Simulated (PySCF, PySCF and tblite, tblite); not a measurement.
# C7H8: conformers and averaged spectra

Which conformers does C7H8 (`C#C[C@@H]1C=CCC1`) populate, and what do their averaged NMR parameters look like?

Computed with tblite 0.8.0 (tight binding) and PySCF 2.14.0 (DFT, with response routines of our own); each step states its level. Atoms count from 0 throughout.

## Step 1: The starting structure

15 atoms, charge 0, multiplicity 1; geometry from: MMFF94s geometry.

Bonds of the start (Å): C0–C1 1.22, C0–H7 1.06, C1–C2 1.45, C2–C3 1.51, C2–C6 1.53, C2–H8 1.10, C3–C4 1.34, C3–H9 1.08, C4–C5 1.50, C4–H10 1.08, C5–C6 1.53, C5–H11 1.09, C5–H12 1.10, C6–H13 1.10, C6–H14 1.09.

## Step 2: GFN2-xTB relaxation, conformer 1

The job: settings as JSON, then the geometry in Å.

```
{"job": {"xc": "GFN2-xTB", "basis": "xTB", "kind": "relax"}, "charge": 0, "multiplicity": 1}
C      2.992900    -0.279100     0.727900
C      1.921500    -0.052700     0.193600
C      0.646000     0.207000    -0.442100
C     -0.118600     1.290400     0.269900
C     -1.398900     0.947600     0.485000
C     -1.711500    -0.402700    -0.076400
C     -0.319600    -0.982400    -0.358900
H      3.927500    -0.464500     1.202300
H      0.791900     0.507900    -1.487600
H      0.316400     2.226400     0.576100
H     -2.135100     1.582000     0.953000
H     -2.303400    -0.316200    -0.988000
H     -2.259200    -1.017100     0.655100
H     -0.035600    -1.669900     0.455300
H     -0.318700    -1.568800    -1.275500
```

Command:

```sh
> OMP_NUM_THREADS=1 python ens_run.py task.json out
```

The driver reads the study from task.json and runs its stages one after another.

Output:

```text
step      E/eV     max force
  0    -516.18500    2.287
  1    -516.12346    5.519
  2    -516.23735    0.891
  3    -516.24105    0.993
  4    -516.25085    0.200
  5    -516.25430    0.153
  6    -516.25781    0.212
  7    -516.25887    0.097
  8    -516.25948    0.065
  9    -516.26004    0.104
 10    -516.26044    0.095
 11    -516.26060    0.039
 12    -516.26060    0.039
 13    -516.26064    0.032
 14    -516.26068    0.020
 15    -516.26068    0.083
 16    -516.26071    0.010
 17    -516.26072    0.007
 18    -516.26073    0.006
 19    -516.26073    0.008
 20    -516.26074    0.007
 21    -516.26074    0.005
 22    -516.26075    0.006
 23    -516.26075    0.005
 24    -516.26075    0.005
 25    -516.26076    0.005
 26    -516.26076    0.006
 27    -516.26077    0.007
 28    -516.26078    0.011
 29    -516.26080    0.011
 30    -516.26081    0.009
 31    -516.26082    0.009
 32    -516.26083    0.008
 33    -516.26084    0.009
 34    -516.26085    0.007
 35    -516.26085    0.004
 36    -516.26085    0.005
 37    -516.26086    0.005
 38    -516.26086    0.004
 39    -516.26086    0.004
```

Gain 0.076 eV; displacement 0.03 Å root mean square.

GFN2-xTB relaxation, conformer 2:

The job: settings as JSON, then the geometry in Å.

```
{"job": {"xc": "GFN2-xTB", "basis": "xTB", "kind": "relax"}, "charge": 0, "multiplicity": 1}
C      2.807800     0.533400     0.554600
C      1.766300     0.392400    -0.057900
C      0.525400     0.200600    -0.788800
C     -0.474800     1.266800    -0.412200
C     -1.463600     0.771200     0.363100
C     -1.291600    -0.686900     0.611900
C     -0.212800    -1.085000    -0.405000
H      3.715100     0.675500     1.098000
H      0.709600     0.219000    -1.869700
H     -0.383300     2.295200    -0.691600
H     -2.272500     1.360500     0.767000
H     -2.216900    -1.246900     0.451200
H     -0.955100    -0.850400     1.653100
H      0.451800    -1.868200    -0.008400
H     -0.709800    -1.498800    -1.287200
```

Output:

```text
step      E/eV     max force
  0    -516.17467    1.999
  1    -516.13939    4.663
  2    -516.22537    1.473
  3    -516.22794    1.353
  4    -516.24451    0.209
  5    -516.24756    0.174
  6    -516.25333    0.267
  7    -516.25494    0.131
  8    -516.25587    0.076
  9    -516.25666    0.126
 10    -516.25747    0.138
 11    -516.25794    0.067
 12    -516.25818    0.039
 13    -516.25818    0.039
 14    -516.25828    0.033
 15    -516.25857    0.049
 16    -516.25863    0.030
 17    -516.25872    0.041
 18    -516.25884    0.193
 19    -516.25903    0.096
 20    -516.25910    0.037
 21    -516.25920    0.037
 22    -516.25940    0.085
 23    -516.25957    0.082
 24    -516.25971    0.039
 25    -516.25979    0.020
 26    -516.25985    0.034
 27    -516.25991    0.037
 28    -516.25997    0.023
 29    -516.26001    0.015
 30    -516.26005    0.025
 31    -516.26008    0.025
 32    -516.26011    0.014
 33    -516.26013    0.009
 34    -516.26014    0.007
 35    -516.26015    0.007
 36    -516.26015    0.007
 37    -516.26016    0.008
 38    -516.26017    0.005
 39    -516.26017    0.006
 40    -516.26018    0.006
 41    -516.26018    0.007
 42    -516.26019    0.006
 43    -516.26020    0.008
 44    -516.26020    0.007
 45    -516.26021    0.007
 46    -516.26022    0.008
 47    -516.26022    0.006
 48    -516.26023    0.006
 49    -516.26023    0.005
 50    -516.26024    0.006
 51    -516.26024    0.009
 52    -516.26025    0.008
 53    -516.26026    0.008
 54    -516.26027    0.009
 55    -516.26028    0.009
 56    -516.26030    0.011
 57    -516.26032    0.012
 58    -516.26034    0.012
 59    -516.26035    0.012
 60    -516.26036    0.009
 61    -516.26037    0.007
 62    -516.26038    0.008
 63    -516.26038    0.006
 64    -516.26039    0.004
```

The energy fell by 0.086 eV, and the atoms moved 0.05 Å (root mean square).

## Step 3: Shieldings, conformer 1: mPW1PW91/pcSseg-1 in tetrahydrofuran

The job: settings as JSON, then the geometry in Å.

```
{"job": {"xc": "mPW1PW91", "basis": "pcSseg-1", "solvent": "tetrahydrofuran", "kind": "nmr", "pop": true}, "charge": 0, "multiplicity": 1}
C      2.968082    -0.280002     0.727241
C      1.921211    -0.054585     0.193019
C      0.640138     0.214192    -0.428564
C     -0.132331     1.299883     0.280644
C     -1.392577     0.958767     0.477561
C     -1.703585    -0.406892    -0.057942
C     -0.318436    -0.997883    -0.366142
H      3.890213    -0.478241     1.186179
H      0.822422     0.518944    -1.468480
H      0.338156     2.228053     0.554390
H     -2.150779     1.567530     0.939997
H     -2.313447    -0.321509    -0.962421
H     -2.261370    -1.012119     0.658141
H     -0.005957    -1.655262     0.446636
H     -0.306155    -1.572886    -1.290469
```

Output:

```text
coarse grid: 12568 points
cycle   1  E = -271.2796499955  dE =  1.034e+00  |g| = 4.105e-01  |ddm| = 3.652e+00
cycle   2  E = -271.2891465581  dE = -9.497e-03  |g| = 3.749e-01  |ddm| = 8.088e-01
cycle   3  E = -271.3248069228  dE = -3.566e-02  |g| = 5.184e-02  |ddm| = 3.940e-01
cycle   4  E = -271.3251723018  dE = -3.654e-04  |g| = 3.384e-02  |ddm| = 6.877e-02
cycle   5  E = -271.3254326944  dE = -2.604e-04  |g| = 1.105e-02  |ddm| = 3.041e-02
cycle   6  E = -271.3254608601  dE = -2.817e-05  |g| = 2.599e-03  |ddm| = 1.084e-02
cycle   7  E = -271.3254625423  dE = -1.682e-06  |g| = 6.560e-04  |ddm| = 2.466e-03
final grid: 121432 points
cycle   8  E = -271.3718742332  dE = -3.713e-05  |g| = 4.832e-03  |ddm| = 3.753e-02
cycle   9  E = -271.3718727817  dE =  1.452e-06  |g| = 5.530e-03  |ddm| = 1.031e-02
cycle  10  E = -271.3718804930  dE = -7.711e-06  |g| = 5.490e-04  |ddm| = 5.714e-03
cycle  11  E = -271.3718805415  dE = -4.854e-08  |g| = 3.261e-04  |ddm| = 6.533e-04
cycle  12  E = -271.3718805656  dE = -2.412e-08  |g| = 9.998e-05  |ddm| = 2.811e-04
cycle  13  E = -271.3718805680  dE = -2.415e-09  |g| = 1.958e-05  |ddm| = 9.016e-05
cycle  14  E = -271.3718805681  dE = -7.492e-11  |g| = 8.106e-06  |ddm| = 2.295e-05
converged SCF energy = -271.3718805681

GIAO shielding tensors (ppm)
atom      isotropic    diamagn.    paramagn.     s11        s22        s33       span
  0 C      111.480     255.692    -144.212     42.009     45.667    246.764    204.755
  1 C       92.311     262.797    -170.486    -17.046     -4.383    298.360    315.405
  2 C      147.684     243.219     -95.535    124.766    154.520    163.767     39.001
  3 C       47.225     253.668    -206.443    -58.538     72.001    128.213    186.751
  4 C       44.597     254.528    -209.931    -63.220     55.587    141.425    204.645
  5 C      148.748     247.731     -98.984    122.768    153.818    169.657     46.888
  6 C      151.074     245.113     -94.039    120.187    157.753    175.281     55.095
  7 H       29.856      34.091      -4.235     24.652     24.803     40.114     15.462
  8 H       27.967      27.419       0.548     24.031     26.595     33.276      9.245
  9 H       25.895      30.624      -4.728     23.888     26.262     27.536      3.648
 10 H       25.612      30.443      -4.832     24.153     25.197     27.484      3.331
 11 H       29.134      28.789       0.345     24.788     27.072     35.541     10.754
 12 H       29.115      29.010       0.106     24.745     27.109     35.492     10.747
 13 H       29.818      29.636       0.182     24.507     30.016     34.930     10.423
 14 H       29.230      29.144       0.087     24.949     27.946     34.796      9.847
```

Wall time 17 s (1 thread of Arm Neoverse V1, shared host); peak memory 0.85 GiB.

In short: HOMO -7.21 eV, LUMO 0.40 eV; dipole 1.25 D.

## Step 4: Single-point energy, conformer 1: PBE0/def2-SVP in tetrahydrofuran

Changed since step 3:

```diff
@@ -1,2 +1,2 @@
-{"job": {"xc": "mPW1PW91", "basis": "pcSseg-1", "solvent": "tetrahydrofuran", "kind": "nmr", "pop": true}, "charge": 0, "multiplicity": 1}
+{"job": {"xc": "PBE0", "basis": "def2-SVP", "solvent": "tetrahydrofuran", "kind": "sp"}, "charge": 0, "multiplicity": 1}
 C      2.968082    -0.280002     0.727241
```

Output:

```text
coarse grid: 12568 points
cycle   1  E = -270.8579033033  dE =  9.789e-01  |g| = 3.772e-01  |ddm| = 4.226e+00
cycle   2  E = -270.8680658043  dE = -1.016e-02  |g| = 3.332e-01  |ddm| = 8.462e-01
cycle   3  E = -270.8972269459  dE = -2.916e-02  |g| = 5.460e-02  |ddm| = 4.090e-01
cycle   4  E = -270.8976444184  dE = -4.175e-04  |g| = 3.628e-02  |ddm| = 8.120e-02
cycle   5  E = -270.8979601558  dE = -3.157e-04  |g| = 1.010e-02  |ddm| = 3.901e-02
cycle   6  E = -270.8979847496  dE = -2.459e-05  |g| = 2.208e-03  |ddm| = 1.215e-02
cycle   7  E = -270.8979859956  dE = -1.246e-06  |g| = 6.511e-04  |ddm| = 2.773e-03
final grid: 121432 points
cycle   8  E = -270.9417772180  dE = -3.219e-05  |g| = 6.540e-03  |ddm| = 3.184e-02
cycle   9  E = -270.9417751115  dE =  2.106e-06  |g| = 7.278e-03  |ddm| = 1.562e-02
cycle  10  E = -270.9417889602  dE = -1.385e-05  |g| = 9.557e-04  |ddm| = 8.622e-03
cycle  11  E = -270.9417891591  dE = -1.989e-07  |g| = 3.821e-04  |ddm| = 1.180e-03
cycle  12  E = -270.9417891945  dE = -3.543e-08  |g| = 8.578e-05  |ddm| = 3.962e-04
cycle  13  E = -270.9417891963  dE = -1.851e-09  |g| = 1.851e-05  |ddm| = 1.043e-04
cycle  14  E = -270.9417891964  dE = -6.548e-11  |g| = 8.196e-06  |ddm| = 2.765e-05
converged SCF energy = -270.9417891964
```

Wall time 6.3 s (1 thread of Arm Neoverse V1, shared host); peak memory 0.7 GiB.

In short: HOMO -7.11 eV, LUMO 0.54 eV; dipole 1.21 D.

## Step 5: Shieldings, conformer 2: mPW1PW91/pcSseg-1 in tetrahydrofuran

The job: settings as JSON, then the geometry in Å.

```
{"job": {"xc": "mPW1PW91", "basis": "pcSseg-1", "solvent": "tetrahydrofuran", "kind": "nmr", "pop": false}, "charge": 0, "multiplicity": 1}
C      2.769731     0.545958     0.534832
C      1.756814     0.385808    -0.081924
C      0.507100     0.200712    -0.799127
C     -0.474172     1.271129    -0.389087
C     -1.440819     0.787783     0.369617
C     -1.304689    -0.687741     0.597412
C     -0.209554    -1.109056    -0.395920
H      3.665067     0.681457     1.064281
H      0.720804     0.231948    -1.873272
H     -0.327782     2.298372    -0.673855
H     -2.243827     1.352703     0.811633
H     -2.242897    -1.218222     0.426579
H     -1.002297    -0.875178     1.631697
H      0.484732    -1.828466     0.035307
H     -0.662626    -1.559003    -1.280085
```

Output:

```text
coarse grid: 12568 points
cycle   1  E = -271.2786481511  dE =  1.035e+00  |g| = 4.122e-01  |ddm| = 3.617e+00
cycle   2  E = -271.2875582964  dE = -8.910e-03  |g| = 3.794e-01  |ddm| = 8.005e-01
cycle   3  E = -271.3242919714  dE = -3.673e-02  |g| = 4.788e-02  |ddm| = 3.922e-01
cycle   4  E = -271.3246328245  dE = -3.409e-04  |g| = 2.888e-02  |ddm| = 6.313e-02
cycle   5  E = -271.3248153044  dE = -1.825e-04  |g| = 1.128e-02  |ddm| = 2.790e-02
cycle   6  E = -271.3248442189  dE = -2.891e-05  |g| = 2.789e-03  |ddm| = 1.071e-02
cycle   7  E = -271.3248461645  dE = -1.946e-06  |g| = 6.438e-04  |ddm| = 2.510e-03
final grid: 121432 points
cycle   8  E = -271.3715025302  dE = -3.621e-05  |g| = 4.985e-03  |ddm| = 3.940e-02
cycle   9  E = -271.3715006586  dE =  1.872e-06  |g| = 5.815e-03  |ddm| = 1.067e-02
cycle  10  E = -271.3715091203  dE = -8.462e-06  |g| = 6.593e-04  |ddm| = 5.795e-03
cycle  11  E = -271.3715091988  dE = -7.843e-08  |g| = 3.397e-04  |ddm| = 6.981e-04
cycle  12  E = -271.3715092254  dE = -2.668e-08  |g| = 9.564e-05  |ddm| = 2.854e-04
cycle  13  E = -271.3715092276  dE = -2.131e-09  |g| = 2.470e-05  |ddm| = 8.843e-05
cycle  14  E = -271.3715092277  dE = -1.273e-10  |g| = 8.552e-06  |ddm| = 2.770e-05
converged SCF energy = -271.3715092277

GIAO shielding tensors (ppm)
atom      isotropic    diamagn.    paramagn.     s11        s22        s33       span
  0 C      110.885     256.005    -145.120     42.012     47.236    243.407    201.395
  1 C       93.150     264.887    -171.737    -14.618     -5.295    299.362    313.980
  2 C      148.131     242.164     -94.033    128.420    153.965    162.007     33.587
  3 C       48.306     253.733    -205.426    -60.006     70.447    134.479    194.485
  4 C       44.224     254.057    -209.833    -63.710     55.217    141.164    204.874
  5 C      149.972     246.493     -96.521    124.732    153.196    171.990     47.257
  6 C      151.706     245.742     -94.036    124.734    156.082    174.302     49.568
  7 H       29.839      34.236      -4.397     24.683     24.855     39.978     15.295
  8 H       28.117      27.923       0.194     23.792     26.637     33.921     10.130
  9 H       25.815      30.663      -4.847     24.014     26.006     27.426      3.412
 10 H       25.600      30.291      -4.691     24.301     25.217     27.284      2.983
 11 H       29.193      28.757       0.436     24.660     27.146     35.774     11.114
 12 H       28.915      29.008      -0.093     25.094     26.927     34.724      9.631
 13 H       29.599      29.347       0.253     25.596     28.599     34.604      9.008
 14 H       29.448      29.702      -0.254     24.024     28.093     36.228     12.204
```

It took 15 s on 1 thread of Arm Neoverse V1, shared host; peak memory 0.92 GiB.

This run: HOMO -7.24 eV, LUMO 0.33 eV; dipole 1.09 D.

## Step 6: Single-point energy, conformer 2: PBE0/def2-SVP in tetrahydrofuran

Changed since step 5:

```diff
@@ -1,2 +1,2 @@
-{"job": {"xc": "mPW1PW91", "basis": "pcSseg-1", "solvent": "tetrahydrofuran", "kind": "nmr", "pop": false}, "charge": 0, "multiplicity": 1}
+{"job": {"xc": "PBE0", "basis": "def2-SVP", "solvent": "tetrahydrofuran", "kind": "sp"}, "charge": 0, "multiplicity": 1}
 C      2.769731     0.545958     0.534832
```

Output:

```text
coarse grid: 12568 points
cycle   1  E = -270.8567502236  dE =  9.796e-01  |g| = 3.788e-01  |ddm| = 4.227e+00
cycle   2  E = -270.8665139590  dE = -9.764e-03  |g| = 3.369e-01  |ddm| = 8.446e-01
cycle   3  E = -270.8965256507  dE = -3.001e-02  |g| = 5.017e-02  |ddm| = 4.242e-01
cycle   4  E = -270.8968858270  dE = -3.602e-04  |g| = 3.271e-02  |ddm| = 7.801e-02
cycle   5  E = -270.8971374231  dE = -2.516e-04  |g| = 1.048e-02  |ddm| = 3.624e-02
cycle   6  E = -270.8971634497  dE = -2.603e-05  |g| = 2.364e-03  |ddm| = 1.272e-02
cycle   7  E = -270.8971648911  dE = -1.441e-06  |g| = 6.450e-04  |ddm| = 2.808e-03
final grid: 121432 points
cycle   8  E = -270.9412134022  dE = -3.088e-05  |g| = 6.720e-03  |ddm| = 3.150e-02
cycle   9  E = -270.9412106018  dE =  2.800e-06  |g| = 7.629e-03  |ddm| = 1.729e-02
cycle  10  E = -270.9412256870  dE = -1.509e-05  |g| = 1.112e-03  |ddm| = 9.783e-03
cycle  11  E = -270.9412259671  dE = -2.801e-07  |g| = 3.763e-04  |ddm| = 1.281e-03
cycle  12  E = -270.9412260017  dE = -3.459e-08  |g| = 8.262e-05  |ddm| = 3.968e-04
cycle  13  E = -270.9412260033  dE = -1.646e-09  |g| = 2.339e-05  |ddm| = 1.026e-04
cycle  14  E = -270.9412260034  dE = -1.138e-10  |g| = 9.906e-06  |ddm| = 3.418e-05
converged SCF energy = -270.9412260034
```

Wall time 6.3 s (1 thread of Arm Neoverse V1, shared host); peak memory 0.71 GiB.

In short: HOMO -7.14 eV, LUMO 0.47 eV; dipole 1.04 D.

## Step 7: Excited states, conformer 1: CAM-B3LYP/def2-SVPD in tetrahydrofuran

The job: settings as JSON, then the geometry in Å.

```
{"job": {"xc": "CAM-B3LYP", "basis": "def2-SVPD", "nstates": 6, "ntriplets": 0, "solvent": "tetrahydrofuran", "kind": "uv"}, "charge": 0, "multiplicity": 1}
C      2.968082    -0.280002     0.727241
C      1.921211    -0.054585     0.193019
C      0.640138     0.214192    -0.428564
C     -0.132331     1.299883     0.280644
C     -1.392577     0.958767     0.477561
C     -1.703585    -0.406892    -0.057942
C     -0.318436    -0.997883    -0.366142
H      3.890213    -0.478241     1.186179
H      0.822422     0.518944    -1.468480
H      0.338156     2.228053     0.554390
H     -2.150779     1.567530     0.939997
H     -2.313447    -0.321509    -0.962421
H     -2.261370    -1.012119     0.658141
H     -0.005957    -1.655262     0.446636
H     -0.306155    -1.572886    -1.290469
```

Output:

```text
coarse grid: 12568 points
cycle   1  E = -271.0282866969  dE =  1.193e+00  |g| = 3.307e-01  |ddm| = 1.141e+01
cycle   2  E = -271.0483438948  dE = -2.006e-02  |g| = 2.214e-01  |ddm| = 2.101e+00
cycle   3  E = -271.0601579796  dE = -1.181e-02  |g| = 5.257e-02  |ddm| = 6.673e-01
cycle   4  E = -271.0605765693  dE = -4.186e-04  |g| = 3.517e-02  |ddm| = 1.995e-01
cycle   5  E = -271.0608803615  dE = -3.038e-04  |g| = 4.827e-03  |ddm| = 1.056e-01
cycle   6  E = -271.0608858979  dE = -5.536e-06  |g| = 1.341e-03  |ddm| = 1.588e-02
final grid: 121432 points
cycle   7  E = -271.1216819128  dE = -3.886e-05  |g| = 3.669e-03  |ddm| = 1.215e-01
cycle   8  E = -271.1216822028  dE = -2.900e-07  |g| = 3.637e-03  |ddm| = 2.241e-02
cycle   9  E = -271.1216855419  dE = -3.339e-06  |g| = 4.655e-04  |ddm| = 9.423e-03
cycle  10  E = -271.1216855780  dE = -3.609e-08  |g| = 2.637e-04  |ddm| = 1.435e-03
cycle  11  E = -271.1216855946  dE = -1.664e-08  |g| = 4.427e-05  |ddm| = 6.199e-04
cycle  12  E = -271.1216855951  dE = -5.098e-10  |g| = 1.115e-05  |ddm| = 1.307e-04
converged SCF energy = -271.1216855951

Static polarisability (au): isotropic 97.592, principal 79.048 86.643 127.084

Singlet excitations
state   eV       nm        f      main configurations
  1   6.6948    185.2   0.01435   H-2->L+4 0.15, H-1->L+3 0.12, H-2->L+5 0.10
  2   6.8558    180.8   0.11215   H->L 0.30, H-1->L+5 0.13, H-1->L+4 0.11
  3   6.9543    178.3   0.00738   H-1->L+3 0.32, H-1->L+6 0.13
  4   6.9979    177.2   0.02832   H->L+1 0.43, H->L 0.30
  5   7.0808    175.1   0.23976   H->L+1 0.35, H->L 0.19, H-2->L+3 0.09
  6   7.6186    162.7   0.05615   H-1->L 0.66, H-1->L+2 0.17
```

It took 29 s on 1 thread of Arm Neoverse V1, shared host; peak memory 1.1 GiB.

Key values: HOMO -8.47 eV, LUMO 1.42 eV; dipole 1.28 D; S1 6.69 eV.

## Step 8: Excited states, conformer 2: CAM-B3LYP/def2-SVPD in tetrahydrofuran

The job: settings as JSON, then the geometry in Å.

```
{"job": {"xc": "CAM-B3LYP", "basis": "def2-SVPD", "nstates": 6, "ntriplets": 0, "solvent": "tetrahydrofuran", "kind": "uv"}, "charge": 0, "multiplicity": 1}
C      2.769731     0.545958     0.534832
C      1.756814     0.385808    -0.081924
C      0.507100     0.200712    -0.799127
C     -0.474172     1.271129    -0.389087
C     -1.440819     0.787783     0.369617
C     -1.304689    -0.687741     0.597412
C     -0.209554    -1.109056    -0.395920
H      3.665067     0.681457     1.064281
H      0.720804     0.231948    -1.873272
H     -0.327782     2.298372    -0.673855
H     -2.243827     1.352703     0.811633
H     -2.242897    -1.218222     0.426579
H     -1.002297    -0.875178     1.631697
H      0.484732    -1.828466     0.035307
H     -0.662626    -1.559003    -1.280085
```

Output:

```text
coarse grid: 12568 points
cycle   1  E = -271.0270450558  dE =  1.194e+00  |g| = 3.318e-01  |ddm| = 1.052e+01
cycle   2  E = -271.0470833839  dE = -2.004e-02  |g| = 2.229e-01  |ddm| = 1.947e+00
cycle   3  E = -271.0591921279  dE = -1.211e-02  |g| = 4.997e-02  |ddm| = 6.469e-01
cycle   4  E = -271.0595709913  dE = -3.789e-04  |g| = 3.386e-02  |ddm| = 1.896e-01
cycle   5  E = -271.0598510411  dE = -2.800e-04  |g| = 5.172e-03  |ddm| = 9.724e-02
cycle   6  E = -271.0598573649  dE = -6.324e-06  |g| = 1.378e-03  |ddm| = 1.673e-02
final grid: 121432 points
cycle   7  E = -271.1208074641  dE = -3.681e-05  |g| = 3.772e-03  |ddm| = 9.976e-02
cycle   8  E = -271.1208075583  dE = -9.417e-08  |g| = 3.842e-03  |ddm| = 2.233e-02
cycle   9  E = -271.1208112526  dE = -3.694e-06  |g| = 5.417e-04  |ddm| = 1.092e-02
cycle  10  E = -271.1208113091  dE = -5.648e-08  |g| = 2.392e-04  |ddm| = 1.462e-03
cycle  11  E = -271.1208113229  dE = -1.384e-08  |g| = 3.998e-05  |ddm| = 5.765e-04
cycle  12  E = -271.1208113233  dE = -4.095e-10  |g| = 1.131e-05  |ddm| = 1.183e-04
converged SCF energy = -271.1208113233

Static polarisability (au): isotropic 96.957, principal 84.331 88.905 117.636

Singlet excitations
state   eV       nm        f      main configurations
  1   6.6589    186.2   0.00463   H-1->L+1 0.13, H-2->L+6 0.13, H-1->L 0.12
  2   6.7905    182.6   0.13984   H->L 0.39, H-1->L+2 0.12, H->L+1 0.08
  3   6.8793    180.2   0.00434   H-2->L+2 0.14, H-1->L 0.13, H-1->L+1 0.10
  4   7.0105    176.9   0.03037   H->L 0.42, H->L+1 0.19, H-2->L+2 0.09
  5   7.0627    175.5   0.18454   H->L+1 0.50, H-2->L+1 0.11
  6   7.5576    164.1   0.04216   H-2->L 0.59, H->L+2 0.12
```

It took 30 s on 1 thread of Arm Neoverse V1, shared host; peak memory 1 GiB.

In short: HOMO -8.50 eV, LUMO 1.37 eV; dipole 1.10 D; S1 6.66 eV.

[end of part 1 of 2]
